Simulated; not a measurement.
Debugging a ladder of methods at one geometry of C2H7GeN, SMILES C=[N][GeH2][CH3] (unnamed code's Python interface).

Script `methods_c2h7gen.py`:
```python
"""C2H7GeN at several levels of theory."""

from pathlib import Path

import dft as az
import numpy as np

geometry_ang = [
    ("C", (0.1347, 1.5278, 1.3753)),
    ("N", (-0.1037, 0.3128, 1.5387)),
    ("Ge", (0.3726, -0.9187, 0.24)),
    ("C", (-0.4895, -0.5657, -1.4005)),
    ("H", (0.5485, 1.9425, 0.437)),
    ("H", (-0.2194, 2.2897, 2.1307)),
    ("H", (1.9551, -0.7991, -0.0039)),
    ("H", (0.1135, -2.3322, 0.7477)),
    ("H", (-1.6499, -0.6351, -1.1653)),
    ("H", (-0.3191, 0.444, -1.7387)),
    ("H", (-0.2775, -1.3233, -2.1402)),
]
system = az.Crystal.molecule()
for symbol, xyz in geometry_ang:
    system = system.atom(symbol, xyz)

base = system.calculation().basis(gaussian="def2-SVP").charge(1)

print("functional    E (Ha)        dipole (D)   HOMO (eV)  LUMO (eV)")
for name in ["hf", "pbe0", "hse06", "cam_b3lyp"]:
    report = base.functional(name).forces().orbitals().run(threads=1, backend="cpu", runs_dir="runs").report
    lines = Path(report["orbitals_path"]).read_text().splitlines()
    field_of = lambda key: [line.split("=")[1].strip() for line in lines if line.startswith(key)]
    orbitals = [(27.211386 * float(e), s, float(n)) for e, s, n in zip(field_of("Ene="), field_of("Spin="), field_of("Occup="))]
    homo = max(e for e, _, n in orbitals if n > 0.5)
    lumo = min(e for e, _, n in orbitals if n < 0.5)
    dipole = 4.803205 * np.linalg.norm(report["charge_distribution"]["dipole_moment_e_ang"])
    print(f"{name:10s} {report['free_energy_ev'] / 27.211386246:14.6f} {dipole:9.3f} {homo:11.3f} {lumo:10.3f}")
```

`python methods_c2h7gen.py` gives:
```text
functional    E (Ha)        dipole (D)   HOMO (eV)  LUMO (eV)
hf           -2208.932018     5.518     -13.219     -3.534
pbe0         -2211.025129     4.613     -13.309     -7.632
hse06        -2211.018128     4.590     -13.288     -8.017
cam_b3lyp    -2211.490115     4.822     -13.515     -6.412
```

The script ran to its end, but the result can't be trusted. Why?

The fault: the net charge is wrong for this system. Mended:

`methods_c2h7gen.py`
```python
"""C2H7GeN at several levels of theory."""

from pathlib import Path

import dft as az
import numpy as np

geometry_ang = [
    ("C", (0.1347, 1.5278, 1.3753)),
    ("N", (-0.1037, 0.3128, 1.5387)),
    ("Ge", (0.3726, -0.9187, 0.24)),
    ("C", (-0.4895, -0.5657, -1.4005)),
    ("H", (0.5485, 1.9425, 0.437)),
    ("H", (-0.2194, 2.2897, 2.1307)),
    ("H", (1.9551, -0.7991, -0.0039)),
    ("H", (0.1135, -2.3322, 0.7477)),
    ("H", (-1.6499, -0.6351, -1.1653)),
    ("H", (-0.3191, 0.444, -1.7387)),
    ("H", (-0.2775, -1.3233, -2.1402)),
]
system = az.Crystal.molecule()
for symbol, xyz in geometry_ang:
    system = system.atom(symbol, xyz)

base = system.calculation().basis(gaussian="def2-SVP")

print("functional    E (Ha)        dipole (D)   HOMO (eV)  LUMO (eV)")
for name in ["hf", "pbe0", "hse06", "cam_b3lyp"]:
    report = base.functional(name).forces().orbitals().run(threads=1, backend="cpu", runs_dir="runs").report
    lines = Path(report["orbitals_path"]).read_text().splitlines()
    field_of = lambda key: [line.split("=")[1].strip() for line in lines if line.startswith(key)]
    orbitals = [(27.211386 * float(e), s, float(n)) for e, s, n in zip(field_of("Ene="), field_of("Spin="), field_of("Occup="))]
    homo = max(e for e, _, n in orbitals if n > 0.5)
    lumo = min(e for e, _, n in orbitals if n < 0.5)
    dipole = 4.803205 * np.linalg.norm(report["charge_distribution"]["dipole_moment_e_ang"])
    print(f"{name:10s} {report['free_energy_ev'] / 27.211386246:14.6f} {dipole:9.3f} {homo:11.3f} {lumo:10.3f}")
```

The mended script runs so:

`python methods_c2h7gen.py` gives:
```text
functional    E (Ha)        dipole (D)   HOMO (eV)  LUMO (eV)
hf           -2209.228155     2.024     -10.226      3.475
pbe0         -2211.353920     1.879      -6.722     -0.553
hse06        -2211.346646     1.878      -6.320     -0.946
cam_b3lyp    -2211.822175     1.862      -8.072      0.717
```

Caveats:
- Total energies depend on the basis set; only differences at equal settings carry meaning.
- The geometry is a force-field or estimated start, not a minimum of this method, and the basis set is short of its limit. A lower total doesn't mark the better method: functionals have no common bound, and MP2 and coupled cluster aren't variational.
- Levels such as HOMO and LUMO are orbital energies: with these approximate functionals they aren't the ionisation energy and electron affinity, and their gap isn't the fundamental gap.
- hse06 follows the composition of plane-wave codes, whose totals differ by tens of mHa, up to about 0.1 Ha, from the form usual in Gaussian-basis programs (wpbeh).
- Finished in 22 s on 1 thread of Arm Neoverse V1, with other jobs on the host, peak memory 0.34 GiB.
